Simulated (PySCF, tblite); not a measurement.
**C5H11BClN: geometry, infrared bands and NMR shifts**

What infrared bands and NMR shifts should C5H11BClN (`CB(Cl)NC1CCC1`) show?

Computed with tblite 0.8.0 and PySCF 2.14.0, with density-fitted response routines of our own, on a single molecule in the gas phase. Atoms are numbered from 0 throughout.

### Step 1. Starting geometry

19 atoms, charge 0, multiplicity 1; geometry from: force field or distance geometry start.

Bonds of the start (Å): C0–B1 1.61, B1–Cl2 1.86, B1–N3 1.52, N3–C4 1.42, C4–C5 1.52, C5–C6 1.51, C6–C7 1.52, C7–C4 1.51, C0–H8 1.11, C0–H9 1.10, C0–H10 1.10, N3–H11 1.08, C4–H12 1.11, C5–H13 1.10, C5–H14 1.11, C6–H15 1.10, C6–H16 1.12, C7–H17 1.11, C7–H18 1.11.

### Step 2. Optimising the geometry with GFN2-xTB

The job: settings as JSON, then the geometry in Å.

```
{"job": {"kind": "relax", "xc": "GFN2-xTB", "basis": "xTB"}, "charge": 0, "multiplicity": 1}
C      2.695700    -0.701100     0.147400
B      1.828300     0.634400    -0.114300
Cl     2.814300     2.082200    -0.727400
N      0.615300     0.811300     0.776700
C     -0.622400     0.832400     0.078700
C     -0.990700    -0.381300    -0.754900
C     -2.226100    -0.609300     0.083900
C     -1.746600     0.485200     1.022700
H      2.031200    -1.583300     0.269900
H      3.280600    -0.623100     1.074000
H      3.409100    -0.800400    -0.682200
H      0.553400     0.001900     1.481700
H     -0.871900     1.782900    -0.439000
H     -1.218000    -0.182400    -1.811800
H     -0.231100    -1.181700    -0.686200
H     -3.182600    -0.331900    -0.374500
H     -2.205300    -1.634000     0.530100
H     -1.417700     0.135000     2.020200
H     -2.525200     1.272300     1.127800
```

Command:

```
> OMP_NUM_THREADS=1 python probes_run.py task.json out
```

The driver reads the jobs from task.json and runs them one after another.

Standard output:

```text
step      E/eV     max force
  0    -680.86434    2.974
  1    -681.28505    2.010
  2    -681.55771    1.333
  3    -681.67443    0.785
  4    -681.72353    0.551
  5    -681.75406    0.559
  6    -681.79101    0.527
  7    -681.81496    0.418
  8    -681.84047    0.349
  9    -681.86283    0.329
 10    -681.88507    0.363
 11    -681.90588    0.388
 12    -681.92606    0.356
 13    -681.94477    0.395
 14    -681.96331    0.457
 15    -681.98303    0.431
 16    -682.00538    0.377
 17    -682.03146    0.399
 18    -682.06125    0.442
 19    -682.09240    0.442
 20    -682.12138    0.406
 21    -682.14670    0.342
 22    -682.16993    0.380
 23    -682.19220    0.388
 24    -682.21316    0.307
 25    -682.23285    0.351
 26    -682.25192    0.336
 27    -682.27034    0.349
 28    -682.28579    0.310
 29    -682.29757    0.311
 30    -682.30824    0.235
 31    -682.32029    0.258
 32    -682.32683    0.223
 33    -682.33293    0.183
 34    -682.33690    0.152
 35    -682.34065    0.137
 36    -682.34551    0.158
 37    -682.35166    0.163
 38    -682.35716    0.146
 39    -682.36115    0.194
 40    -682.36437    0.195
 41    -682.36772    0.170
 42    -682.37150    0.170
 43    -682.37586    0.218
 44    -682.38128    0.259
 45    -682.38786    0.242
 46    -682.39423    0.160
 47    -682.39909    0.136
 48    -682.40303    0.139
 49    -682.40679    0.158
 50    -682.41119    0.169
 51    -682.41604    0.149
 52    -682.42018    0.135
 53    -682.42325    0.110
 54    -682.42551    0.105
 55    -682.42720    0.103
 56    -682.42852    0.082
 57    -682.42963    0.077
 58    -682.43094    0.075
 59    -682.43184    0.072
 60    -682.43327    0.066
 61    -682.43409    0.062
 62    -682.43466    0.058
 63    -682.43507    0.047
 64    -682.43551    0.044
 65    -682.43594    0.047
 66    -682.43638    0.061
 67    -682.43685    0.060
 68    -682.43731    0.041
 69    -682.43767    0.038
 70    -682.43792    0.039
 71    -682.43814    0.045
 72    -682.43843    0.049
 73    -682.43881    0.046
 74    -682.43929    0.047
 75    -682.43990    0.061
 76    -682.44079    0.076
 77    -682.44214    0.090
 78    -682.44402    0.120
 79    -682.44611    0.141
 80    -682.44828    0.167
 81    -682.45074    0.167
 82    -682.45296    0.152
 83    -682.45525    0.188
 84    -682.45796    0.126
 85    -682.46108    0.145
 86    -682.46271    0.103
 87    -682.46525    0.096
 88    -682.46671    0.090
 89    -682.46767    0.072
 90    -682.46828    0.101
 91    -682.46854    0.153
 92    -682.46941    0.057
 93    -682.46978    0.036
 94    -682.47018    0.026
 95    -682.47032    0.029
 96    -682.47041    0.019
 97    -682.47046    0.018
 98    -682.47051    0.019
 99    -682.47057    0.020
100    -682.47061    0.014
101    -682.47064    0.013
102    -682.47066    0.010
103    -682.47068    0.012
104    -682.47071    0.012
105    -682.47073    0.014
106    -682.47077    0.014
107    -682.47082    0.018
108    -682.47086    0.020
109    -682.47091    0.018
110    -682.47096    0.016
111    -682.47102    0.022
112    -682.47112    0.028
113    -682.47128    0.033
114    -682.47151    0.032
115    -682.47180    0.033
116    -682.47214    0.039
117    -682.47251    0.047
118    -682.47293    0.053
119    -682.47345    0.073
120    -682.47363    0.100
121    -682.47468    0.066
122    -682.47563    0.075
123    -682.47737    0.085
124    -682.47802    0.069
125    -682.47901    0.073
126    -682.47946    0.116
127    -682.48024    0.062
128    -682.48083    0.055
129    -682.48140    0.072
130    -682.48179    0.070
131    -682.48236    0.052
132    -682.48280    0.043
133    -682.48309    0.034
134    -682.48324    0.030
135    -682.48334    0.022
136    -682.48340    0.020
137    -682.48344    0.016
138    -682.48348    0.013
139    -682.48350    0.014
140    -682.48352    0.009
```

The steps of the relaxation: (not every step is listed)

| step | energy from step 0 (eV) | largest force (eV/Å) |
| --- | --- | --- |
| 0 | 0.0000 | 2.9737 |
| 1 | -0.4207 | 2.0102 |
| 2 | -0.6934 | 1.3326 |
| 3 | -0.8101 | 0.7846 |
| 4 | -0.8592 | 0.5505 |
| 5 | -0.8897 | 0.5590 |
| 6 | -0.9267 | 0.5267 |
| 7 | -0.9506 | 0.4180 |
| 8 | -0.9761 | 0.3488 |
| 20 | -1.2570 | 0.4060 |
| 32 | -1.4625 | 0.2228 |
| 44 | -1.5169 | 0.2589 |
| 56 | -1.5642 | 0.0821 |
| 68 | -1.5730 | 0.0413 |
| 80 | -1.5839 | 0.1667 |
| 92 | -1.6051 | 0.0568 |
| 104 | -1.6064 | 0.0122 |
| 116 | -1.6078 | 0.0390 |
| 128 | -1.6165 | 0.0554 |
| 135 | -1.6190 | 0.0216 |
| 136 | -1.6191 | 0.0197 |
| 137 | -1.6191 | 0.0156 |
| 138 | -1.6191 | 0.0131 |
| 139 | -1.6192 | 0.0144 |
| 140 | -1.6192 | 0.0088 |

Distances of close pairs at the start and the end, largest changes first:

| bond | before (Å) | after (Å) | change (Å) |
| --- | --- | --- | --- |
| B1–N3 | 1.515 | 1.386 | -0.130 |
| B1–Cl2 | 1.856 | 1.743 | -0.112 |
| N3–H11 | 1.075 | 1.011 | -0.064 |
| C4–C7 | 1.508 | 1.543 | +0.034 |
| C6–H16 | 1.118 | 1.088 | -0.030 |
| C0–B1 | 1.614 | 1.586 | -0.028 |
| C5–C6 | 1.511 | 1.536 | +0.026 |
| C7–H18 | 1.112 | 1.087 | -0.025 |

The end geometry stands in the next job.

### Step 3. Vibrational analysis with GFN2-xTB

The job: settings as JSON, then the geometry in Å.

```
{"job": {"kind": "ir", "xc": "GFN2-xTB", "basis": "xTB"}, "charge": 0, "multiplicity": 1}
C      3.286791    -0.321195     0.500809
B      1.960246     0.438748     0.077546
Cl     2.075957     2.025930    -0.634342
N      0.704906    -0.120046     0.255590
C     -0.587477     0.424497    -0.067046
C     -1.521468    -0.467093    -0.911345
C     -2.655133    -0.198400     0.090350
C     -1.638643     0.420813     1.061923
H      3.090001    -1.303676     0.923062
H      3.847804     0.249055     1.238991
H      3.952068    -0.454703    -0.350125
H      0.632960    -1.040604     0.667024
H     -0.441959     1.412590    -0.503017
H     -1.691325    -0.141637    -1.934519
H     -1.198821    -1.507013    -0.920577
H     -3.379387     0.524339    -0.277803
H     -3.187137    -1.074681     0.454248
H     -1.364469    -0.249874     1.874686
H     -1.894718     1.392199     1.477411
```

Standard output:

```text
mode    cm-1     km/mol
  1      39.1      0.56
  2      67.0      1.16
  3      73.2      0.66
  4     100.8      0.02
  5     144.4      1.58
  6     233.6      1.30
  7     353.2      2.84
  8     363.6      1.39
  9     424.3      2.23
 10     426.9      2.10
 11     565.3     12.11
 12     660.0     63.88
 13     690.2      2.03
 14     807.6      4.53
 15     814.1      0.08
 16     862.2      6.77
 17     870.2     64.43
 18     936.2     13.06
 19     981.6      0.40
 20    1005.6    101.27
 21    1034.2      0.13
 22    1038.4      6.83
 23    1064.1      4.08
 24    1112.3     24.35
 25    1157.2     35.06
 26    1184.0      0.06
 27    1187.3      6.80
 28    1225.3      1.94
 29    1241.7      0.30
 30    1242.4      3.75
 31    1259.0      0.02
 32    1277.3     20.99
 33    1325.7     79.66
 34    1395.9     47.79
 35    1457.3    321.17
 36    1471.3      0.49
 37    1472.0      4.39
 38    1489.1      2.86
 39    1492.8      0.66
 40    1498.1      9.25
 41    2989.5      5.06
 42    3001.4     11.68
 43    3004.1      5.13
 44    3018.0     42.00
 45    3019.1     12.87
 46    3020.7     41.36
 47    3022.8     68.27
 48    3030.2     26.26
 49    3030.8     91.92
 50    3038.1      9.08
 51    3423.6      2.94
```

Which atoms move in the most intense modes:

| cm⁻¹ | km/mol | atoms |
| --- | --- | --- |
| 660 | 63.9 | H11 78 %, N3 18 % |
| 870 | 64.4 | H9 30 %, H10 29 %, C0 18 %, B1 15 % |
| 1006 | 101.3 | B1 44 %, C0 15 %, H8 15 % |
| 1326 | 79.7 | H12 38 %, B1 22 %, H11 17 % |
| 1396 | 47.8 | H9 29 %, H10 29 %, H8 22 %, C0 19 % |
| 1457 | 321.2 | N3 40 %, B1 24 %, H11 16 % |
| 3023 | 68.3 | H13 48 %, H18 37 % |
| 3031 | 91.9 | H15 36 %, H13 13 %, H8 13 %, H18 11 % |

### Step 4. Shielding tensors: PBE0/pcSseg-1

Settings changed since step 3:

```diff
@@ -1,2 +1,2 @@
-{"job": {"kind": "ir", "xc": "GFN2-xTB", "basis": "xTB"}, "charge": 0, "multiplicity": 1}
+{"job": {"kind": "nmr", "xc": "PBE0", "basis": "pcSseg-1"}, "charge": 0, "multiplicity": 1}
 C      3.286791    -0.321195     0.500809
```

With the program's defaults for keys left out, this is: GIAO PBE0/pcSseg-1 NMR shielding, non-relativistic, gas phase.

Standard output:

```text
coarse grid: 16024 points
cycle   1  E = -736.3870452955  dE =  9.691e-01  |g| = 4.725e-01  |ddm| = 3.819e+00
cycle   2  E = -736.3861928127  dE =  8.525e-04  |g| = 4.973e-01  |ddm| = 8.239e-01
cycle   3  E = -736.4456672388  dE = -5.947e-02  |g| = 5.626e-02  |ddm| = 4.114e-01
cycle   4  E = -736.4462670149  dE = -5.998e-04  |g| = 2.765e-02  |ddm| = 7.766e-02
cycle   5  E = -736.4464261349  dE = -1.591e-04  |g| = 7.816e-03  |ddm| = 2.599e-02
cycle   6  E = -736.4464387776  dE = -1.264e-05  |g| = 2.068e-03  |ddm| = 7.348e-03
cycle   7  E = -736.4464396093  dE = -8.317e-07  |g| = 4.227e-04  |ddm| = 1.758e-03
final grid: 149080 points
cycle   8  E = -736.4903242063  dE = -5.212e-05  |g| = 9.192e-03  |ddm| = 3.461e-02
cycle   9  E = -736.4903160264  dE =  8.180e-06  |g| = 1.083e-02  |ddm| = 1.662e-02
cycle  10  E = -736.4903447365  dE = -2.871e-05  |g| = 1.100e-03  |ddm| = 9.308e-03
cycle  11  E = -736.4903449706  dE = -2.341e-07  |g| = 3.654e-04  |ddm| = 1.195e-03
cycle  12  E = -736.4903449988  dE = -2.818e-08  |g| = 8.032e-05  |ddm| = 2.856e-04
cycle  13  E = -736.4903450001  dE = -1.303e-09  |g| = 2.182e-05  |ddm| = 8.570e-05
cycle  14  E = -736.4903450002  dE = -9.823e-11  |g| = 5.800e-06  |ddm| = 2.002e-05
converged SCF energy = -736.4903450002

GIAO shielding tensors (ppm)
atom      isotropic    diamagn.    paramagn.     s11        s22        s33       span
  0 C      179.699     251.665     -71.966    170.990    171.147    196.959     25.969
  1 B       64.334     192.802    -128.469     33.464     62.418     97.119     63.655
  2 Cl     865.436    1150.011    -284.576    657.684    917.618   1021.005    363.321
  3 N      109.139     321.976    -212.837      8.281    151.231    167.904    159.624
  4 C      138.376     242.744    -104.368    112.415    145.618    157.095     44.680
  5 C      152.875     248.825     -95.949    132.058    145.728    180.841     48.783
  6 C      173.616     253.418     -79.801    163.474    174.033    183.343     19.869
  7 C      152.846     249.709     -96.863    132.092    145.670    180.777     48.685
  8 H       31.623      31.440       0.182     26.773     30.475     37.620     10.848
  9 H       31.084      28.361       2.722     27.055     29.059     37.137     10.083
 10 H       31.088      28.684       2.404     27.020     29.111     37.132     10.112
 11 H       27.585      35.270      -7.684     21.527     29.808     31.421      9.894
 12 H       27.167      31.957      -4.791     21.600     27.098     32.802     11.202
 13 H       29.164      30.626      -1.462     25.768     27.056     34.668      8.901
 14 H       29.958      31.579      -1.622     26.842     29.311     33.720      6.878
 15 H       30.003      29.742       0.261     26.740     27.180     36.089      9.349
 16 H       29.997      29.300       0.697     25.936     27.054     37.001     11.065
 17 H       29.961      31.460      -1.499     26.846     29.321     33.716      6.870
 18 H       29.164      30.417      -1.253     25.770     27.050     34.672      8.901
```

Run time: 35 s. Hardware: 1 thread of Arm Neoverse V1, shared host; peak memory 0.87 GiB.

The references, computed at this level on geometries of the same kind, shield at (ppm): 1H TMS 31.72, 13C TMS 186.9, 15N NH3 267.7, 11B BF3·OEt2 100.1, 35Cl HCl 950. Their shielding less the atom's gives the shift. The references are single molecules in the gas phase, so shifts against H2O, NH3, PH3, H3PO4 or CFCl3 are not on the usual liquid scales and can be off by tens of ppm. Atoms listed in one row are averaged.

| atoms | environment | σ (ppm) | δ (ppm) | δ scaled to CDCl3 |
| --- | --- | --- | --- | --- |
| C4 | sp3 CH bonded to N | 138.4 | 48.5 | 45.5 |
| C5, C7 | sp3 CH2 in a ring | 152.9 | 34.1 | 31.3 |
| C6 | sp3 CH2 in a ring | 173.6 | 13.3 | 11.1 |
| C0 | methyl carbon bonded to B | 179.7 | 7.2 | 5.1 |
| H12 | hydrogen on an sp3 CH bonded to N | 27.17 | 4.55 | 4.40 |
| H11 | hydrogen on a nitrogen bonded to C, B | 27.59 | 4.13 | – |
| H13, H18 | hydrogen on an sp3 CH2 in a ring | 29.16 | 2.55 | 2.51 |
| H14, H17 | hydrogen on an sp3 CH2 in a ring | 29.96 | 1.76 | 1.76 |
| H16 | hydrogen on an sp3 CH2 in a ring | 30.00 | 1.72 | 1.73 |
| H15 | hydrogen on an sp3 CH2 in a ring | 30.00 | 1.71 | 1.72 |
| H8, H9, H10 | hydrogen on a methyl carbon bonded to B | 31.26 | 0.45 | 0.53 |
| B1 | boron bonded to C, Cl, N | 64.3 | 35.7 | – |
| Cl2 | chlorine bonded to B | 865 | 84 | – |
| N3 | nitrogen bonded to C, B, H | 109.1 | 158.6 | – |

The scaled column applies a straight-line fit of computed shieldings to shifts measured in CDCl3, with any fitted terms for Cl, Br or S neighbours (root-mean-square error 0.16 ppm for H, 1.9 ppm for C).

Charges from the same density, by scheme (e):

| atoms | Mulliken | IAO | Hirshfeld | ESP fit |
| --- | --- | --- | --- | --- |
| C0 | -0.51 | -0.58 | -0.20 | -0.59 |
| B1 | 0.46 | 0.21 | 0.16 | 0.55 |
| Cl2 | -0.28 | -0.12 | -0.10 | -0.24 |
| N3 | -0.44 | -0.37 | -0.17 | -0.92 |
| C4 | -0.15 | 0.00 | 0.02 | 0.52 |
| C5, C7 | -0.13 | -0.28 | -0.08 | -0.19 |
| C6 | -0.25 | -0.27 | -0.07 | -0.12 |

Mayer bond orders: C0–B1 1.03, B1–Cl2 1.01, B1–N3 1.33, N3–C4 0.93, C4–C5 1.00, C5–C6 1.05, C6–C7 1.05, C7–C4 1.00.

Ring of atoms C4, C5, C6, C7: NICS(0) -0.4, NICS(1) -0.6, NICS(1)zz 3.4 ppm (means of both faces).

### Step 5. Results

| quantity | value |
| --- | --- |
| strongest single infrared mode (GFN2-xTB) | 1457 cm⁻¹, 321 km/mol |
| zero-point energy (GFN2-xTB) | 99.6 kcal/mol |
| 13C shifts against TMS (PBE0/pcSseg-1, means over atoms taken as alike) | 48.5, 34.1, 13.3, 7.2 ppm |
| 1H shifts against TMS (PBE0/pcSseg-1, means over atoms taken as alike) | 4.55, 4.13, 2.55, 1.76, 1.72, 1.71, 0.45 ppm |
| 11B shifts against BF3·OEt2 (PBE0/pcSseg-1) | 35.7 ppm |
| 35Cl shifts against HCl (PBE0/pcSseg-1) | 84 ppm |
| 15N shifts against NH3 (PBE0/pcSseg-1) | 158.6 ppm |

What this shows: Relaxing lowered the energy by 1.619 eV in 140 steps; the close pair that moved most is B1–N3, from 1.515 to 1.386 Å. No mode is imaginary among the 51: a minimum at this level. The strongest single mode, at 1457 cm⁻¹, is carried by N3, B1, H11. GFN2-xTB is a fitted tight-binding method: band positions and strengths are rough. Its intensities can rank the bands wrongly. C4 (sp3 CH bonded to N) lies farthest downfield among carbon, at 48.5 ppm; pulled downfield by the heteroatom. H12 (hydrogen on an sp3 CH bonded to N) lies farthest downfield among hydrogen, at 4.55 ppm; its carbon carries N, hence the downfield position. At PBE0/pcSseg-1: The largest span, 363 ppm, is at Cl2, where the paramagnetic term is -285 ppm.
